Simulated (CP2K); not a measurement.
**AgCl (silver chloride) at r2SCAN/TZV2P-MOLOPT-SCAN-GTH (core potential)**

What is the vertical ionisation energy of AgCl (silver chloride) at r2SCAN/TZV2P-MOLOPT-SCAN-GTH (core potential)? 

The calculation is run with CP2K 2026.2.

2 further runs of the same task are left out: 1 that didn't finish, 1 set aside as unsound or not needed.

### 1 The structure to begin with

AgCl: 2 atoms, total charge 0, spin state singlet. As SMILES, `[Cl][Ag]`. Geometry: relaxed at PBE0-D4/def2-TZVP.

Bond lengths: Cl1–Ag2 2.286 Å.

### 2 The energy at r2SCAN/TZV2P-MOLOPT-SCAN-GTH (core potential)

Contents of molecule.inp:

```
&GLOBAL
  PROJECT molecule
  RUN_TYPE ENERGY
  PRINT_LEVEL MEDIUM
&END GLOBAL

&FORCE_EVAL
  METHOD QS
  &DFT
    BASIS_SET_FILE_NAME BASIS_MOLOPT_UZH
    POTENTIAL_FILE_NAME POTENTIAL_UZH
    CHARGE 0
    MULTIPLICITY 1
    ! Quickstep
    &QS
      METHOD GPW
      EPS_DEFAULT 1.0E-10
    &END QS
    ! real-space grids
    &MGRID
      CUTOFF 550
      REL_CUTOFF 50
      NGRIDS 4
    &END MGRID
    &POISSON
      PERIODIC NONE
      POISSON_SOLVER MULTIPOLE
    &END POISSON
    ! SCF settings
    &SCF
      SCF_GUESS ATOMIC
      EPS_SCF 1.0E-06
      MAX_SCF 30
      &OT ON
        MINIMIZER CG
        PRECONDITIONER FULL_SINGLE_INVERSE
      &END OT
      &OUTER_SCF
        EPS_SCF 1.0E-06
        MAX_SCF 8
      &END OUTER_SCF
    &END SCF
    ! exchange and correlation
    &XC
      &XC_FUNCTIONAL
        &MGGA_X_R2SCAN
        &END MGGA_X_R2SCAN
        &MGGA_C_R2SCAN
        &END MGGA_C_R2SCAN
      &END XC_FUNCTIONAL
    &END XC
    &PRINT
      &MOMENTS
        PERIODIC F
        REFERENCE COM
        MAX_MOMENT 1
      &END MOMENTS
      &MO_CUBES
        NLUMO 3
        NHOMO -1
        WRITE_CUBE F
      &END MO_CUBES
      &HIRSHFELD OFF
      &END HIRSHFELD
    &END PRINT
  &END DFT
  ! structure
  &SUBSYS
    ! vacuum box
    &CELL
      ABC [angstrom] 8.9 7.7 8
      PERIODIC NONE
    &END CELL
    &COORD
      UNIT bohr
      Cl     1.8662935    -0.7133716     0.9278555
      Ag    -1.8105466     0.5997991    -0.9202966
    &END COORD
    &TOPOLOGY
      &CENTER_COORDINATES
      &END CENTER_COORDINATES
    &END TOPOLOGY
    &KIND Cl
      BASIS_SET TZV2P-MOLOPT-SCAN-GTH-q7
      POTENTIAL GTH-SCAN-q7
    &END KIND
    &KIND Ag
      BASIS_SET TZV2P-MOLOPT-SCAN-GTH-q11
      POTENTIAL GTH-SCAN-q11
    &END KIND
  &END SUBSYS
&END FORCE_EVAL
```

The run is started by

```bash
$ OMP_NUM_THREADS=1 cp2k.psmp -i molecule.inp -o molecule.out
```

The log of the run:

```text
CP2K| version string:                                       CP2K version 2026.2
[...]
 GLOBAL| Method name                                                        CP2K
[...]
 GLOBAL| Run type                                                         ENERGY
[...]
 DFT| Spin restricted Kohn-Sham (RKS) calculation                            RKS
 DFT| Multiplicity                                                             1
[...]
 DFT| Charge                                                                   0
[...]
 FUNCTIONAL| MGGA_X_R2SCAN:
[...]
 FUNCTIONAL| MGGA_C_R2SCAN:
[...]
 QS| Method:                                                                 GPW
[...]
 QS| Density cutoff [a.u.]:                                                275.0
[...]
 QS| Relative density cutoff [a.u.]:                                        25.0
[...]
                             - Atoms:                                          2
[...]
                             - Spherical basis functions:                     70
[...]
 Number of electrons:                                                         18
[...]
     1 OT CG       0.80E-01    1.8     0.07107897       -51.0196359034 -5.10E+01
[...]
     2 OT CG       0.93E-01    1.9     0.00000083       -51.5237633966 -7.93E-11
  *** SCF run converged in     2 steps ***
[...]
  Overlap energy of the core charge distribution:               0.00000001601464
  Self energy of the core charge distribution:                -93.27855917661037
  Core Hamiltonian energy:                                     27.74694960508678
  Hartree energy:                                              22.22652111960893
  Exchange-correlation energy:                                 -8.21867496067348
  Total energy:                                               -51.52376339657350
[...]
                     Mulliken Population Analysis
 #  Atom  Element  Kind  Atomic population                           Net charge
       1     Cl       1          7.439252                             -0.439252
       2     Ag       2         10.560748                              0.439252
 # Total charge                             18.000000                 -0.000000
[...]
  Dipole moment [Debye]
    X= -0.4511858E+01 Y=  0.1635127E+01 Z= -0.2289754E+01  Total=      5.3172814
[...]
 HOMO - LUMO gap [eV] :    2.897632
 ENERGY| Total FORCE_EVAL ( QS ) energy [hartree]            -51.523763396573500
[...]
```

It took 94 s on 1 thread of Arm Neoverse V1, shared host; peak memory 0.8 GiB.

### 3 The doublet cation

Contents of gas.inp:

```
&GLOBAL
 PROJECT gas
 RUN_TYPE ENERGY
 PRINT_LEVEL MEDIUM
&END GLOBAL

&FORCE_EVAL
 METHOD QUICKSTEP
 &DFT
  BASIS_SET_FILE_NAME BASIS_MOLOPT_UZH
  POTENTIAL_FILE_NAME POTENTIAL_UZH
  CHARGE 1
  MULTIPLICITY 2
  SPIN_POLARIZED T
  &QS
   METHOD GPW
   EPS_DEFAULT 1.0E-10
  &END QS
  &MGRID
   CUTOFF 550
   REL_CUTOFF 50
   NGRIDS 4
  &END MGRID
  &POISSON
   PERIODIC NONE
   POISSON_SOLVER MULTIPOLE
  &END POISSON
  &SCF
   SCF_GUESS ATOMIC
   EPS_SCF 1.0E-06
   MAX_SCF 40
   &OT
    MINIMIZER CG
    PRECONDITIONER FULL_SINGLE_INVERSE
    LINESEARCH 3PNT
   &END OT
   &OUTER_SCF
    EPS_SCF 1.0E-06
    MAX_SCF 10
   &END OUTER_SCF
  &END SCF
  &XC
   &XC_FUNCTIONAL
    &MGGA_X_R2SCAN
    &END MGGA_X_R2SCAN
    &MGGA_C_R2SCAN
    &END MGGA_C_R2SCAN
   &END XC_FUNCTIONAL
  &END XC
  &PRINT
   &MOMENTS
    PERIODIC F
    REFERENCE COM
    MAX_MOMENT 1
   &END MOMENTS
   &MO_CUBES
    NLUMO 1
    NHOMO -1
    WRITE_CUBE F
   &END MO_CUBES
   &HIRSHFELD OFF
   &END HIRSHFELD
  &END PRINT
 &END DFT
 &SUBSYS
  &CELL
   ABC 8.9 7.7 8
   PERIODIC NONE
  &END CELL
  &COORD
   Cl     5.422850     3.502550     4.489000
   Ag     3.477150     4.197450     3.511000
  &END COORD
  &KIND Cl
   BASIS_SET TZV2P-MOLOPT-SCAN-GTH-q7
   POTENTIAL GTH-SCAN-q7
  &END KIND
  &KIND Ag
   BASIS_SET TZV2P-MOLOPT-SCAN-GTH-q11
   POTENTIAL GTH-SCAN-q11
  &END KIND
 &END SUBSYS
&END FORCE_EVAL
```

The run is started by

```bash
$ OMP_NUM_THREADS=1 cp2k.psmp -i gas.inp > gas.out 2>&1
```

The log of the run:

```text
CP2K| version string:                                       CP2K version 2026.2
[...]
 GLOBAL| Method name                                                        CP2K
[...]
 GLOBAL| Run type                                                         ENERGY
[...]
 DFT| Spin unrestricted (spin-polarized) Kohn-Sham calculation               UKS
 DFT| Multiplicity                                                             2
[...]
 DFT| Charge                                                                   1
[...]
 FUNCTIONAL| MGGA_X_R2SCAN:
[...]
 FUNCTIONAL| MGGA_C_R2SCAN:
[...]
 QS| Method:                                                                 GPW
[...]
 QS| Density cutoff [a.u.]:                                                275.0
[...]
 QS| Relative density cutoff [a.u.]:                                        25.0
[...]
                             - Atoms:                                          2
[...]
                             - Spherical basis functions:                     70
[...]
 Number of electrons:                                                          9
[...]
     1 OT CG       0.64E-01    3.2     0.04123505       -50.6771360124 -5.07E+01
[...]
     9 OT CG       0.19E+00    3.4     0.00000068       -51.1578284167 -2.13E-10
  *** SCF run converged in     9 steps ***
[...]
  Overlap energy of the core charge distribution:               0.00000001601463
  Self energy of the core charge distribution:                -93.27855917661037
  Core Hamiltonian energy:                                     27.49258570003500
  Hartree energy:                                              22.55204461479179
  Exchange-correlation energy:                                 -7.92389957090276
  Total energy:                                               -51.15782841667171
[...]
                     Mulliken Population Analysis
 #  Atom  Element  Kind  Atomic population (alpha,beta) Net charge  Spin moment
       1     Cl       1         3.857932     2.998733     0.143335     0.859200
       2     Ag       2         5.142068     5.001267     0.856665     0.140800
 # Total charge and spin        9.000000     8.000000     1.000000     1.000000
[...]
  Dipole moment [Debye]
    X= -0.1111993E+01 Y=  0.4036974E+00 Z= -0.5644955E+00  Total=      1.3107844
[...]
 HOMO - LUMO gap [eV] :    1.060857
 ENERGY| Total FORCE_EVAL ( QS ) energy [hartree]            -51.157828416671705
[...]
```

Wall time 16 min (1 thread of Arm Neoverse V1, shared host); peak memory 1.1 GiB.

### 4 Results

At r2SCAN/TZV2P-MOLOPT-SCAN-GTH (core potential):

```
                                          quantity         value
                        singlet AgCl: total energy  -51.52376 Eh
                       singlet AgCl: dipole moment        5.32 D
                         singlet AgCl: HOMO energy      -6.49 eV
                         singlet AgCl: LUMO energy      -3.60 eV
                       singlet AgCl: HOMO–LUMO gap       2.90 eV
                      doublet cation: total energy  -51.15783 Eh
doublet cation: HOMO energy (highest over α and β)     -14.26 eV
 doublet cation: LUMO energy (lowest over α and β)     -13.20 eV
                              doublet cation: ⟨S²⟩         0.758
vertical ionisation energy (to the doublet cation)      9.958 eV
```

The vertical ionisation energy comes to 9.96 eV (961 kJ/mol). The negative HOMO energy of the first species, 6.49 eV, lies 3.46 eV below that difference.
